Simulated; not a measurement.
# Ge: structure types compared, part 2 of 4

Which of 2 starting structures gives the lowest energy for Ge? Each is relaxed alike.

DFT PBE, scalar-relativistic, plane waves, PAW.

## (4) Full relaxation (candidate A)

input.yaml reads:

```yaml
crystal:
  lattice:
    - [2.996701376, 0.0, 0.0]
    - [-1.498350688, 2.5952195192, 0.0]
    - [0.0, 0.0, 4.912312944]
  atoms:
    - { symbol: Ge, position: [0.3333333333, 0.6666666667, 0.25] }
    - { symbol: Ge, position: [0.6666666667, 0.3333333333, 0.75] }
basis:
  ecutwfc: 420
kpoints:
  mp_grid: { grid: [21, 21, 12] }
hamiltonian:
  xc: pbe
scf:
  occupations: { method: gaussian, width: 0.1 }
output:
  forces: true
  stress: true
  eigenvalues: true
relax:
  adjacent_minimum: "off"
  f_tol: 0.01
  max_steps: 80
  cell: { stress_tol: 0.05 }
```

The program printed:

```text
Warning: RAYON_NUM_THREADS=1 ignored (pool sized by the plan → 1); use --threads N
Engine: dft, aarch64-unknown-linux-gnu
Pseudopotentials: kind: paw
Pseudopotential: Ge, paw, valence charge 14, recommended cutoff 420 eV (normal), Ge.paw
Functional definition: PBE
  parameter kappa = 0.804
  parameter beta = 0.06672455060314922
  exchange = pbe_x(kappa = kappa, mu = beta*pi^2/3)
  correlation = pbe_c(beta = beta)
Crystal: 2 atoms, lattice volume = 38.204 Å³
Basis set: ecut = 420 eV, 713 PW (Γ), exchange–correlation on 48×48×72 points (8 copies of the dense FFT grid, shifted against one another)
Bands: 18, of which v1, the nominal top of the filled ones, is band 14 counted from 1 (13 counted from 0)
Symmetry: 24 space group operations
Space group: P63/mmc (ITA 194), of the structure as read, at distance tolerance 3.4e-5 Å
k-points: 336 of 5292
Non-local potential: Ge, projectors of the file, l = 0: 2, l = 1: 2, l = 2: 3, l = 3: 1
PAW form: soft (Blöchl's): semilocal exchange-correlation on the pseudo side does not see the compensation charge
PAW one-centre angular grid: Ge, 590 points (default); XC on 64 Gauss nodes
Initial density: superposition of atomic densities (neutral atoms: chi_scale 0, normalization atom), corrected by the library's trained network
Initial wavefunctions: pseudopotential atomic-orbital guess
Functional: x = pbe(κ = 0.804, μ = 0.2195149727645171), c = pbe(β = 0.06672455060314922)
SCF iter   1: F=—  HF=-8589.310415 eV  |F-HF|=—  |Δ(HF+E_count)|=         —  Δρ=1.40e-3  dr2=4.80e-4  ethr=1.77e-3  ⟨swp⟩=4.9  Hψ=24509  notcnv=0
preconditioner: auto → Kerker (q_TF=auto, 2.591 Å⁻¹)  [metal: Δε(μ)=0.006 eV  Ē_g=22.973 eV  σ=0.100 eV  W_gap=0.04  n_scr=10 (ndim 8)  ℏωp=31.8 eV  f_vac=0.000  D(μ)=0.88/eV (n_scr^D=2)]
SCF iter   2: F=—  HF=-8589.310092 eV  |F-HF|=—  |Δ(HF+E_count)|=   3.23e-4  Δρ=8.88e-4  dr2=2.25e-4  ethr=1.71e-6  ⟨swp⟩=2.9  Hψ=13678  notcnv=0
SCF iter   3: F=—  HF=-8589.310207 eV  |F-HF|=—  |Δ(HF+E_count)|=   1.14e-4  Δρ=2.99e-4  dr2=1.94e-5  ethr=8.04e-7  ⟨swp⟩=2.0  Hψ=10629  notcnv=0
SCF iter   4: F=—  HF=-8589.310178 eV  |F-HF|=—  |Δ(HF+E_count)|=   2.87e-5  Δρ=1.04e-4  dr2=2.49e-6  ethr=6.92e-8  ⟨swp⟩=2.0  Hψ=10594  notcnv=0
SCF iter   5: F=—  HF=-8589.310180 eV  |F-HF|=—  |Δ(HF+E_count)|=   1.66e-6  Δρ=4.02e-5  dr2=3.27e-7  ethr=8.91e-9  ⟨swp⟩=2.0  Hψ=10637  notcnv=0
SCF iter   6: F=-8589.310179 eV  HF=-8589.310179 eV  |F-HF|=6.44e-8  |Δ(HF+E_count)|=   1.37e-7  Δρ=1.49e-5  dr2=4.02e-8  ethr=3.57e-10  ⟨swp⟩=4.7  Hψ=22120  notcnv=0
SCF 1 converged in 6 iterations: F = -8589.310179 eV  dr2 = 4.02e-8
relax step   1: F+E_penalty+E_count = -8589.31017935 eV  Δ(F+E_penalty+E_count) = +0.000e0 eV  max|allowed force component| = 1.018e-16 eV/Å  Δτ_max = 0.0000 Å  P = +0.793 GPa  Ω = 38.204 Å³  (6 SCF iters, dr2 threshold 1.00e-7 eV, accepted)
Crystal: 2 atoms, lattice volume = 38.852 Å³
Basis set: ecut = 420 eV, 749 PW (Γ), exchange–correlation on 48×48×72 points (8 copies of the dense FFT grid, shifted against one another)
Initial density: handed on by an earlier stage of this run
Initial wavefunctions: those handed on with the density
iter 1 solved again at ethr=8.38e-8 eV; its pass at ethr=3.10e-3 eV (dr2=2.35e-5 eV) is discarded
SCF iter   1: F=—  HF=-8589.311516 eV  |F-HF|=—  |Δ(HF+E_count)|=         —  Δρ=3.10e-4  dr2=2.58e-5  ethr=8.38e-8  ⟨swp⟩=2.9  Hψ=36510  notcnv=0
preconditioner: auto → Kerker (q_TF=auto, 2.583 Å⁻¹)  [metal: Δε(μ)=0.018 eV  Ē_g=22.915 eV  σ=0.100 eV  W_gap=0.10  n_scr=10 (ndim 8)  ℏωp=31.5 eV  f_vac=0.000  D(μ)=0.84/eV (n_scr^D=2)]
SCF iter   2: F=—  HF=-8589.311526 eV  |F-HF|=—  |Δ(HF+E_count)|=   1.04e-5  Δρ=1.99e-4  dr2=1.09e-5  ethr=8.38e-8  ⟨swp⟩=1.0  Hψ=6048  notcnv=0
SCF iter   3: F=—  HF=-8589.311527 eV  |F-HF|=—  |Δ(HF+E_count)|=   1.17e-6  Δρ=3.12e-5  dr2=3.55e-7  ethr=3.89e-8  ⟨swp⟩=2.8  Hψ=10736  notcnv=0
SCF iter   4: F=-8589.311527 eV  HF=-8589.311527 eV  |F-HF|=1.12e-8  |Δ(HF+E_count)|=   1.75e-7  Δρ=1.15e-5  dr2=3.94e-8  ethr=7.14e-10  ⟨swp⟩=4.2  Hψ=22186  notcnv=0
SCF 2 converged in 4 iterations: F = -8589.311527 eV  dr2 = 3.94e-8
relax step   2: F+E_penalty+E_count = -8589.31152726 eV  Δ(F+E_penalty+E_count) = -1.348e-3 eV  max|allowed force component| = 2.220e-16 eV/Å  Δτ_max = 0.0000 Å  P = -0.291 GPa  Ω = 38.852 Å³  energy of the carried Pulay correction = -1.397e-4 eV  (4 SCF iters, dr2 threshold 2.00e-7 eV, accepted)
Crystal: 2 atoms, lattice volume = 38.740 Å³
iter 1 solved again at ethr=1.93e-8 eV; its pass at ethr=3.10e-3 eV (dr2=5.40e-6 eV) is discarded
SCF iter   1: F=—  HF=-8589.311938 eV  |F-HF|=—  |Δ(HF+E_count)|=         —  Δρ=1.23e-4  dr2=7.18e-6  ethr=1.93e-8  ⟨swp⟩=2.1  Hψ=31638  notcnv=0
preconditioner: auto → Kerker (q_TF=auto, 2.585 Å⁻¹)  [metal: Δε(μ)=0.027 eV  Ē_g=22.919 eV  σ=0.100 eV  W_gap=0.15  n_scr=10 (ndim 8)  ℏωp=31.6 eV  f_vac=0.000  D(μ)=0.86/eV (n_scr^D=2)]
SCF iter   2: F=—  HF=-8589.311947 eV  |F-HF|=—  |Δ(HF+E_count)|=   8.15e-6  Δρ=8.38e-5  dr2=3.38e-6  ethr=1.93e-8  ⟨swp⟩=1.0  Hψ=6048  notcnv=0
SCF iter   3: F=-8589.311946 eV  HF=-8589.311946 eV  |F-HF|=2.64e-8  |Δ(HF+E_count)|=   6.75e-7  Δρ=1.16e-5  dr2=3.69e-8  ethr=7.14e-10  ⟨swp⟩=3.0  Hψ=20473  notcnv=0
SCF 3 converged in 3 iterations: F = -8589.311946 eV  dr2 = 3.69e-8
relax step   3: F+E_penalty+E_count = -8589.31194589 eV  Δ(F+E_penalty+E_count) = -4.186e-4 eV  max|allowed force component| = 8.327e-17 eV/Å  Δτ_max = 0.0000 Å  P = -0.095 GPa  Ω = 38.740 Å³  energy of the carried Pulay correction = -1.163e-4 eV  (3 SCF iters, dr2 threshold 2.00e-7 eV, accepted)
Crystal: 2 atoms, lattice volume = 38.667 Å³
iter 1 solved again at ethr=8.59e-8 eV; its pass at ethr=3.10e-3 eV (dr2=2.40e-5 eV) is discarded
SCF iter   1: F=—  HF=-8589.312325 eV  |F-HF|=—  |Δ(HF+E_count)|=         —  Δρ=2.57e-4  dr2=3.36e-5  ethr=8.59e-8  ⟨swp⟩=2.1  Hψ=31936  notcnv=0
preconditioner: auto → Kerker (q_TF=auto, 2.585 Å⁻¹)  [metal: Δε(μ)=0.026 eV  Ē_g=22.927 eV  σ=0.100 eV  W_gap=0.14  n_scr=10 (ndim 8)  ℏωp=31.6 eV  f_vac=0.000  D(μ)=0.88/eV (n_scr^D=2)]
SCF iter   2: F=—  HF=-8589.312333 eV  |F-HF|=—  |Δ(HF+E_count)|=   8.79e-6  Δρ=1.76e-4  dr2=1.59e-5  ethr=8.59e-8  ⟨swp⟩=1.0  Hψ=6048  notcnv=0
SCF iter   3: F=—  HF=-8589.312330 eV  |F-HF|=—  |Δ(HF+E_count)|=   3.86e-6  Δρ=2.34e-5  dr2=2.28e-7  ethr=5.69e-8  ⟨swp⟩=1.9  Hψ=6833  notcnv=0
SCF iter   4: F=-8589.312329 eV  HF=-8589.312329 eV  |F-HF|=1.11e-10  |Δ(HF+E_count)|=   5.64e-8  Δρ=7.97e-6  dr2=1.49e-8  ethr=4.30e-10  ⟨swp⟩=4.3  Hψ=20385  notcnv=0
SCF 4 converged in 4 iterations: F = -8589.312329 eV  dr2 = 1.49e-8
relax step   4: F+E_penalty+E_count = -8589.31232945 eV  Δ(F+E_penalty+E_count) = -3.836e-4 eV  max|allowed force component| = 8.789e-17 eV/Å  Δτ_max = 0.0000 Å  P = +0.052 GPa  Ω = 38.667 Å³  energy of the carried Pulay correction = -1.018e-4 eV  (4 SCF iters, dr2 threshold 1.20e-7 eV, accepted)
Crystal: 2 atoms, lattice volume = 38.705 Å³
iter 1 solved again at ethr=1.02e-8 eV; its pass at ethr=3.10e-3 eV (dr2=2.85e-6 eV) is discarded
SCF iter   1: F=—  HF=-8589.312335 eV  |F-HF|=—  |Δ(HF+E_count)|=         —  Δρ=8.87e-5  dr2=4.13e-6  ethr=1.02e-8  ⟨swp⟩=2.4  Hψ=32212  notcnv=0
preconditioner: auto → Kerker (q_TF=auto, 2.585 Å⁻¹)  [metal: Δε(μ)=0.029 eV  Ē_g=22.925 eV  σ=0.100 eV  W_gap=0.16  n_scr=10 (ndim 8)  ℏωp=31.6 eV  f_vac=0.000  D(μ)=0.87/eV (n_scr^D=2)]
SCF iter   2: F=—  HF=-8589.312350 eV  |F-HF|=—  |Δ(HF+E_count)|=   1.43e-5  Δρ=6.09e-5  dr2=1.95e-6  ethr=1.02e-8  ⟨swp⟩=1.0  Hψ=6048  notcnv=0
SCF iter   3: F=—  HF=-8589.312349 eV  |F-HF|=—  |Δ(HF+E_count)|=   4.88e-7  Δρ=9.83e-6  dr2=2.64e-8  ethr=1.35e-10  ⟨swp⟩=3.3  Hψ=24248  notcnv=0
SCF iter   4: F=-8589.312349 eV  HF=-8589.312349 eV  |F-HF|=2.75e-9  |Δ(HF+E_count)|=   2.92e-8  Δρ=3.53e-6  dr2=2.45e-9  ethr=9.43e-11  ⟨swp⟩=4.0  Hψ=20433  notcnv=0
SCF 5 converged in 4 iterations: F = -8589.312349 eV  dr2 = 2.45e-9
relax step   5: F+E_penalty+E_count = -8589.31234908 eV  Δ(F+E_penalty+E_count) = -1.964e-5 eV  max|allowed force component| = 6.939e-17 eV/Å  Δτ_max = 0.0000 Å  P = -0.005 GPa  Ω = 38.705 Å³  energy of the carried Pulay correction = -1.103e-4 eV  (4 SCF iters, dr2 threshold 3.78e-8 eV, accepted)
Basis set: ecut = 420 eV, 749 PW (Γ), exchange–correlation on 40×40×72 points (8 copies of the dense FFT grid, shifted against one another)
Initial wavefunctions: pseudopotential atomic-orbital guess (no wavefunctions were taken with the density)
iter 1 solved again at ethr=4.04e-8 eV; its pass at ethr=3.10e-3 eV (dr2=1.13e-5 eV) is discarded
SCF iter   1: F=—  HF=-8589.310407 eV  |F-HF|=—  |Δ(HF+E_count)|=         —  Δρ=1.04e-3  dr2=8.88e-6  ethr=4.04e-8  ⟨swp⟩=3.0  Hψ=39854  notcnv=0
SCF iter   2: F=—  HF=-8589.311949 eV  |F-HF|=—  |Δ(HF+E_count)|=   1.54e-3  Δρ=5.29e-4  dr2=2.27e-6  ethr=3.17e-8  ⟨swp⟩=1.9  Hψ=6831  notcnv=0
SCF iter   3: F=—  HF=-8589.312456 eV  |F-HF|=—  |Δ(HF+E_count)|=   5.08e-4  Δρ=4.48e-6  dr2=9.41e-10  ethr=8.09e-9  ⟨swp⟩=1.6  Hψ=6315  notcnv=0
SCF iter   4: F=—  HF=-8589.312457 eV  |F-HF|=—  |Δ(HF+E_count)|=   2.90e-8  Δρ=1.05e-6  dr2=2.30e-10  ethr=1.00e-12  ⟨swp⟩=6.0  Hψ=27362  notcnv=0
SCF iter   5: F=—  HF=-8589.312457 eV  |F-HF|=—  |Δ(HF+E_count)|=  2.26e-10  Δρ=4.61e-7  dr2=7.01e-11  ethr=1.00e-12  ⟨swp⟩=2.0  Hψ=9518  notcnv=0
SCF iter   6: F=-8589.312457 eV  HF=-8589.312457 eV  |F-HF|=5.46e-12  |Δ(HF+E_count)|=  9.09e-12  Δρ=1.43e-7  dr2=9.97e-12  ethr=1.00e-12  ⟨swp⟩=4.0  Hψ=24143  notcnv=0
SCF 6 converged in 6 iterations: F = -8589.312457 eV  dr2 = 9.97e-12
relax step   6: F+E_penalty+E_count = -8589.31245651 eV  Δ(F+E_penalty+E_count) = -1.074e-4 eV  max|allowed force component| = 1.018e-16 eV/Å  Δτ_max = 0.0000 Å  P = -0.005 GPa  Ω = 38.705 Å³  stress off target by 2.41e-2 GPa  SCF on the basis re-selected at this cell (its energy is not comparable with the rows above)  (6 SCF iters)
basis re-selected at this cell: Δ(F+E_penalty+E_count) = -1.074e-4 eV, ΔP = +0.000 GPa vs the last step (what re-selecting the basis moved, of the pressure what is left beyond the Pulay correction that the steps carried, after the strain that the cell walked since its last selection, with what the two solves' SCF thresholds leave and, on support functions, any second-order correction that the steps lacked; it is no measure of the basis error at this ecutwfc). The dense FFT grid was sized anew with the basis: this SCF ran on 20×20×36 points, the steps before it on 24×24×36, so part of this shift can come from that change (see relax.cell in the input reference). This SCF's stress stands 2.41e-2 GPa from its target on what of the cell is left free (relax.cell.stress_tol is 5.00e-2 GPa) and its largest allowed force component is 1.02e-16 eV/Å (relax.f_tol is 1.00e-2 eV/Å): within both
SCF converged after 6 iterations
Free energy (F): -8589.312457 eV
Harris-Foulkes:  -8589.312457 eV  (|F-HF|=5.46e-12)
Internal energy: -8589.308116 eV  (E = F + TS)
E sigma→0 (E₀):  -8589.310286 eV
Entropy (-TS):   -0.004341 eV (-2.170 meV/atom)
Fermi energy:    10.752831 eV
--- Per-component energies (eV) ---
  E_band       = -235.599113
  E_kinetic    = 219.682154
  E_local      = -4294.929386  (includes V_loc(G=0)·N_el)
  E_nonlocal   = 829.546276
  E_hartree    = 1874.976336
  E_xc         = -150.970897
  E_vxc        = -128.697225  (∫ρ·V_xc dr)
  E_paw        = -4031.758891  (= ΣΔE_a)
  E_vpaw       = -611.154296  (= ΣTr[D̂ρ^β])
  E_aug_tail   = 0.000625  (compensation charges beyond the density's cutoff)
  E_ewald      = -3035.854333
  E_smearing   = -0.004341  (= −TS)
  E_closure    = -0.000000  (closes the sum)
  Σ components = -8589.312457   (vs F -8589.312457, Δ=0.00e0)
--- Forces (eV/Å), atoms counted from 1 ---
  atom   1  Ge     0.00000000    -0.00000000     0.00000000
  atom   2  Ge    -0.00000000     0.00000000    -0.00000000
  max |Σ_I F_I| component: 1.85e-17 eV/Å
--- Stress (GPa, compression-positive) ---
        0.004658      -0.000000       0.000000
        0.000000       0.004658      -0.000000
        0.000000      -0.000000      -0.024081
  P = ⅓ Tr σ = -0.0049 GPa (-0.049 kbar)
--- Band table (eV; the first three rows and the last of 336) ---
  k-point 0: bands = ["-13.9959", "-13.9933", "-13.9871", "-13.9871", "-13.9812", "-13.9812", "-13.9555", "-13.9555", "-13.9071", "-13.9071", "-2.2286", "2.5976", "5.2845", "17.7090", "17.7090", "19.1020", "19.4563", "19.4563"]
  k-point 1: bands = ["-13.9958", "-13.9933", "-13.9877", "-13.9877", "-13.9816", "-13.9816", "-13.9540", "-13.9540", "-13.9076", "-13.9076", "-2.1877", "2.3021", "5.6609", "17.7392", "17.7392", "18.5803", "19.4359", "19.4359"]
  k-point 2: bands = ["-13.9954", "-13.9933", "-13.9889", "-13.9889", "-13.9827", "-13.9827", "-13.9500", "-13.9500", "-13.9092", "-13.9092", "-2.0651", "1.6817", "6.5238", "17.3859", "17.8282", "17.8282", "19.3715", "19.3715"]
  k-point 335: bands = ["-13.9951", "-13.9951", "-13.9636", "-13.9636", "-13.9452", "-13.9452", "-13.9436", "-13.9436", "-13.9043", "-13.9043", "4.9272", "4.9272", "7.4308", "7.4308", "8.4531", "8.4531", "16.3877", "16.3877"]
--- Relaxed structure (5 steps of the walk, 5 accepted, 1 SCFs on fresh bases) ---
  F+E_penalty+E_count = -8589.31245651 eV   max|allowed force component| = 1.018e-16 eV/Å   (the final SCF, on the basis selected at the relaxed cell)
  cell:  # Å, volume = 38.7050 Å³
    - [2.9877195728482566, 1.5854227015068222e-51, 0.0]
    - [-1.4938597864241283, 2.587441049470582, 0.0]
    - [0.0, 0.0, 5.0067629036777985]
  atoms:
    - { symbol: Ge, position: [0.3333333333333333, 0.6666666666666666, 0.25000000000000006] }
    - { symbol: Ge, position: [0.6666666666666666, 0.3333333333333333, 0.7500000000000001] }
```

Wall time 67 s (1 thread of an Arm CPU, shared host); peak memory 0.54 GiB.

Relaxation path:

| step | energy from step 1 (eV/cell) | largest force component (eV/Å) | pressure (GPa) | volume (Å³) |
| --- | --- | --- | --- | --- |
| 1 | 0.0000 | 0.0000 | 0.79 | 38.20 |
| 2 | -0.0013 | 0.0000 | -0.29 | 38.85 |
| 3 | -0.0018 | 0.0000 | -0.10 | 38.74 |
| 4 | -0.0022 | 0.0000 | 0.05 | 38.67 |
| 5 | -0.0022 | 0.0000 | -0.01 | 38.71 |
| 6 | -0.0023 | 0.0000 | 0.00 | 38.71 |

Step 1 is the start. Step 6 repeats the geometry before it on a plane-wave basis chosen anew for that cell, so its energy need not be comparable with the rows above.

|  | before | after | change |
| --- | --- | --- | --- |
| a (Å) | 2.997 | 2.988 | -0.3 % |
| b (Å) | 2.997 | 2.988 | -0.3 % |
| c (Å) | 4.912 | 5.007 | +1.9 % |
| volume (Å³/atom) | 19.10 | 19.35 | +1.3 % |
| shortest distance (Å) | 2.997 | 2.988 | -0.3 % |
| space group (0.01 Å) | P6_3/mmc | P6_3/mmc | same |

The run keeps the 24 symmetry operations of the start, so it could not have lowered the symmetry.

## (5) Candidate B: omega type (P6/mmm, No. 191)

Symmetry: P6/mmm, No. 191, hexagonal system. Conventional cell: a = 5.313 Å, b = 5.313 Å, c = 3.257 Å, α = 90.00°, β = 90.00°, γ = 120.00°. Ge (site symmetry 6/mmm) has 14 Ge at 3.26 to 3.47 Å as nearest neighbours. Ge (site symmetry -6m2) is surrounded by 11 Ge at 3.07 to 3.47 Å.

```
CELL_PARAMETERS angstrom
5.31309 0.00000 0.00000
-2.65654 4.60127 0.00000
0.00000 0.00000 3.25715
ATOMIC_POSITIONS crystal
Ge 0.00000 0.00000 0.00000
Ge 0.33333 0.66667 0.50000
Ge 0.66667 0.33333 0.50000
```

## (6) Probe: one point at the start (candidate B)

input.yaml reads:

```yaml
crystal:
  lattice:
    - [5.3130853233, 0.0, 0.0]
    - [-2.6565426616, 4.6012668624, 0.0]
    - [0.0, 0.0, 3.2571523069]
  atoms:
    - { symbol: Ge, position: [0.0, 0.0, 0.0] }
    - { symbol: Ge, position: [0.3333333333, 0.6666666667, 0.5] }
    - { symbol: Ge, position: [0.6666666667, 0.3333333333, 0.5] }
basis:
  ecutwfc: 420
kpoints:
  mp_grid: { grid: [6, 6, 6] }
hamiltonian:
  xc: pbe
scf:
  occupations: { method: gaussian, width: 0.1 }
  lower_state_search: "off"
output:
  forces: true
  stress: true
  eigenvalues: true
```

The program printed, cut to the lines that bear on the results:

```text
Warning: RAYON_NUM_THREADS=1 ignored (pool sized by the plan → 1); use --threads N
[...]
[... 3 set-up lines as earlier in the session ...]
[...]
Crystal: 3 atoms, lattice volume = 79.627 Å³
Basis set: ecut = 420 eV, 1577 PW (Γ), exchange–correlation on 72×72×48 points (8 copies of the dense FFT grid, shifted against one another)
[...]
Fermi energy:    6.721489 eV
[...]
--- Forces (eV/Å), atoms counted from 1 ---
  atom   1  Ge    -0.00000000     0.00000000     0.00000000
  atom   2  Ge    -0.00000000     0.00000000     0.00000000
  atom   3  Ge     0.00000000    -0.00000000     0.00000000
[...]
--- Stress (GPa, compression-positive) ---
       -9.778297       0.000000       0.000000
        0.000000      -9.778297       0.000000
        0.000000       0.000000     -11.728000
  P = ⅓ Tr σ = -10.4282 GPa (-104.282 kbar)
--- Band table (eV; the first three rows and the last of 28) ---
[... band rows left out ...]
[...]
```

Wall time 2.7 s (1 thread of an Arm CPU, shared host); peak memory 0.4 GiB.

The probe gives pressure -10.4 GPa, largest force 0.00 eV/Å, gap on this mesh none (metal). Stress or forces are large, so a loose relaxation on a coarse mesh comes first.

(Continued in part 3 of 4.)
